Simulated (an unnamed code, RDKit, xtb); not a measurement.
# C4H11BSSi: ranking a sample of isomers, part 2 of 2

A sample of isomers of C4H11BSSi is drawn. Aim: find which of them has the lowest free energy at 298.15 K, then its properties. The sample is small against all isomers, and the most stable one of this formula need not be in it.

xtb, the unnamed code and PySCF; isolated molecules.

**10. c724a at MP2/def2-TZVPP**

File input.yaml:

```yaml
crystal:
  periodic: [false, false, false]
  atoms:
    - symbol: C
      position_ang: [1.213984, -0.898860, 0.473762]
    - symbol: C
      position_ang: [-0.738020, -0.952957, -1.461473]
    - symbol: C
      position_ang: [-1.686901, 0.127768, -0.857817]
    - symbol: C
      position_ang: [-1.561508, -1.940141, -2.276760]
    - symbol: B
      position_ang: [-0.097679, -1.488301, -0.133612]
    - symbol: S
      position_ang: [-2.639122, -1.064972, -3.522105]
    - symbol: Si
      position_ang: [-2.855392, 0.663013, -2.265232]
    - symbol: H
      position_ang: [1.572319, 0.031470, 0.006082]
    - symbol: H
      position_ang: [1.181499, -0.779709, 1.568736]
    - symbol: H
      position_ang: [1.991397, -1.670089, 0.294701]
    - symbol: H
      position_ang: [-0.693933, -2.365543, 0.462613]
    - symbol: H
      position_ang: [-0.013043, -0.440918, -2.120145]
    - symbol: H
      position_ang: [-1.133848, 0.982955, -0.435011]
    - symbol: H
      position_ang: [-2.307758, -0.297374, -0.045359]
    - symbol: H
      position_ang: [-4.249229, 0.891037, -1.776806]
    - symbol: H
      position_ang: [-2.402629, 1.911986, -2.950435]
    - symbol: H
      position_ang: [-2.210521, -2.548403, -1.625605]
    - symbol: H
      position_ang: [-0.925543, -2.625455, -2.858113]
basis:
  gaussian:
    orbitals: def2-TZVPP
total_charge: 0
correlation:
  method: mp2
  frozen_orbitals: {Si: 5, H: 0, B: 1, S: 5, C: 1}
```

Launch:

```
$ dft run input.yaml --threads 4 --pin off --max-ram 7830MiB --events-out events.jsonl --progress --plain --runs-dir runs
```

The program printed:

```text
Warning: RAYON_NUM_THREADS=4 ignored (pool sized by the plan → 4); use --threads N
Functional definition: HF
  name "HF"
  exchange = exact_x
  correlation = 0
2271 factors; integrals over basis functions are off by at most 9.8e-4 eV
mean field evaluation 1: about -23644.8759 eV, gradient 4.1e1 eV
mean field evaluation 2: about -23645.2505 eV, gradient 4.1e1 eV
mean field evaluation 4: about -23650.3298 eV, gradient 5.5e0 eV
mean field evaluation 8: about -23650.4454 eV, gradient 3.6e-1 eV
mean field evaluation 16: about -23650.4462 eV, gradient 1.5e-6 eV
mean field -23650.44624506 eV, -869.1378686578 hartree, gradient 1.5e-6 eV, S^2 0.000000; 0 other end points of the search recorded, 0 dependent functions left out
15 core orbitals not correlated: weight in the atoms' cores, before any rotation towards them, 1.000 or more for the frozen orbitals, at most 0.000 for the correlated occupied ones
reference -23650.44624506 eV, -869.1378686578 hartree; 20, 20 occupied and 358, 358 virtual orbitals, 2271 factors
second order -29.61245498 eV of doubles, -0.00000000 eV of singles
Total energy: -23680.05870005 eV, -870.2261063064 hartree
```

It took 17 s on 4 threads of Arm Neoverse V1, shared host; peak memory 1.7 GiB.

**11. c576a at CCSD(T)/def2-SVP**

File input.yaml:

```yaml
basis:
  gaussian: {orbitals: def2-SVP}
crystal:
  periodic: [false, false, false]
  atoms:
    - {symbol: C, position_ang: [1.655110, -0.146008, 1.158112]}
    - {symbol: C, position_ang: [-3.030226, 0.771136, -0.483215]}
    - {symbol: C, position_ang: [-2.209243, 1.358702, 0.694624]}
    - {symbol: C, position_ang: [-2.850611, 1.396467, 2.065267]}
    - {symbol: B, position_ang: [1.605270, -0.107620, -0.401323]}
    - {symbol: S, position_ang: [0.133193, -0.110978, -1.446830]}
    - {symbol: Si, position_ang: [-1.507041, -0.200622, -0.053262]}
    - {symbol: H, position_ang: [2.303316, 0.669183, 1.525762]}
    - {symbol: H, position_ang: [0.687693, -0.085029, 1.680727]}
    - {symbol: H, position_ang: [2.162969, -1.076503, 1.473234]}
    - {symbol: H, position_ang: [2.625725, -0.078053, -1.050721]}
    - {symbol: H, position_ang: [-1.655557, -1.487847, 0.671962]}
    - {symbol: H, position_ang: [-3.055478, 1.356736, -1.410109]}
    - {symbol: H, position_ang: [-4.011427, 0.353480, -0.221266]}
    - {symbol: H, position_ang: [-1.670367, 2.279609, 0.428684]}
    - {symbol: H, position_ang: [-3.640076, 2.167934, 2.113818]}
    - {symbol: H, position_ang: [-2.111808, 1.619212, 2.851412]}
    - {symbol: H, position_ang: [-3.323030, 0.432980, 2.319463]}
correlation: {method: ccsd_t, frozen_orbitals: {Si: 5, H: 0, B: 1, S: 5, C: 1}}
```

Launch:

```
$ dft run input.yaml --threads 4 --pin off --max-ram 7830MiB --events-out events.jsonl --progress --plain --runs-dir runs
```

The program printed, cut to the lines that bear on the results:

```text
Warning: RAYON_NUM_THREADS=4 ignored (pool sized by the plan → 4); use --threads N
[... 2 set-up lines as earlier in the session ...]
[...]
1627 factors; integrals over basis functions are off by at most 1.2e-3 eV
[...]
mean field -23638.23411168 eV, -868.6890810339 hartree, gradient 2.0e-6 eV, S^2 0.000000; 0 other end points of the search recorded, 0 dependent functions left out
15 core orbitals not correlated: weight in the atoms' cores, before any rotation towards them, 1.000 or more for the frozen orbitals, at most 0.000 for the correlated occupied ones
reference -23638.23411168 eV, -868.6890810339 hartree; 20, 20 occupied and 126, 126 virtual orbitals, 1627 factors
second order -23.95861159 eV of doubles, -0.00000000 eV of singles
cycle   1  -25.48941894 eV  change    -1.5e0 eV  update   1.1e-1
[...]
cycle   9  -26.31686053 eV  change   -3.8e-6 eV  update   3.5e-5
perturbative correction -0.89610804 eV, -0.0329313632 hartree
Total energy: -23665.44708026 eV, -869.6891391833 hartree
```

It took 48 s on 4 threads of Arm Neoverse V1, shared host; peak memory 1.6 GiB.

For c533a the log finds that unrestricted Hartree-Fock orbitals lie lower, a sign to watch the closed-shell reference there.

**12. Putting it together**

Energies in kcal/mol from c724a; G adds the thermal terms to the CCSD(T)/def2-SVP + MP2/def2-TZVPP - MP2/def2-SVP energy. The columns left of the relaxed level are at the tight-binding geometries.

```csv
label,SMILES,spin,GFN2-xTB,HF/STO-3G,r2SCAN-D4/def2-SVP,"r2SCAN-D4/def2-SVP, relaxed",HF/def2-SVP,MP2/def2-SVP,CCSD(T)/def2-SVP + MP2/def2-TZVPP - MP2/def2-SVP,G,share at equilibrium,T1
c724a,CB[C@@H]1C[SiH2]SC1,singlet,0.0,0.0,0.0,0.0,0.0,0.0,0.0,0.0,98.3 %,0.010
c533a,C=C([SiH3])B(C)SC,singlet,27.8,28.2,7.0,8.3,4.8,7.9,6.9,2.4,1.7 %,0.013
c576a,CBS[Si@@H]1C[C@H]1C,singlet,18.0,25.3,3.2,3.0,7.1,4.5,5.5,5.1,< 0.1 %,0.012
```

Lowest found: c724a, `CB[C@@H]1C[SiH2]SC1`, a singlet. Some bond lengths: C2–C3 1.560 Å, C2–C4 1.522 Å, C1–B5 1.561 Å, C2–B5 1.568 Å, C4–S6 1.865 Å, C3–Si7 1.906 Å, S6–Si7 2.148 Å, C1–H8 1.101 Å, C1–H9 1.102 Å, C1–H10 1.110 Å, B5–H11 1.217 Å, C2–H12 1.105 Å, C3–H13 1.103 Å, C3–H14 1.107 Å, Si7–H15 1.494 Å, Si7–H16 1.495 Å. Some angles: C2–C3–Si7 106.4°, C3–C2–C4 109.1°, C3–C2–B5 99.0°, C4–C2–B5 116.9°, C2–C4–S6 111.5°, C1–B5–C2 122.9°, C4–S6–Si7 92.6°, C3–Si7–S6 98.3°, C2–C3–H13 112.4°, C2–C3–H14 111.0°.

```xyz
18

C     1.2140   -0.8989    0.4738
C    -0.7380   -0.9530   -1.4615
C    -1.6869    0.1278   -0.8578
C    -1.5615   -1.9401   -2.2768
B    -0.0977   -1.4883   -0.1336
S    -2.6391   -1.0650   -3.5221
Si   -2.8554    0.6630   -2.2652
H     1.5723    0.0315    0.0061
H     1.1815   -0.7797    1.5687
H     1.9914   -1.6701    0.2947
H    -0.6939   -2.3655    0.4626
H    -0.0130   -0.4409   -2.1201
H    -1.1338    0.9830   -0.4350
H    -2.3078   -0.2974   -0.0454
H    -4.2492    0.8910   -1.7768
H    -2.4026    1.9120   -2.9504
H    -2.2105   -2.5484   -1.6256
H    -0.9255   -2.6255   -2.8581
```

**13. Results**

What follows sums up all 2 parts.

| quantity | value |
| --- | --- |
| lowest structure found | CB[C@@H]1C[SiH2]SC1, singlet |
| next finalist | C=C([SiH3])B(C)SC, singlet, 2.4 kcal/mol higher in G |
| share at equilibrium, among the finalists | 98.3 % |
| funnel | 29 starts, 26 minima at GFN2-xTB, 16 screening runs, 3 relaxed, 3 ranked |

**Reading.** The lowest structure found is `CB[C@@H]1C[SiH2]SC1`. The margin, 2.4 kcal/mol, is modest. GFN2-xTB, HF/STO-3G, r2SCAN-D4/def2-SVP, r2SCAN-D4/def2-SVP, relaxed, HF/def2-SVP and MP2/def2-SVP already put its bonding pattern lowest among the structures in one piece. 3 minima inside the window were never screened. The search is not exhaustive (a finite list of starts, one conformer a finalist), so a lower isomer can't be ruled out. Only 9 drawn patterns were tried, so whole families of isomers are missing, and the result ranks this sample alone.
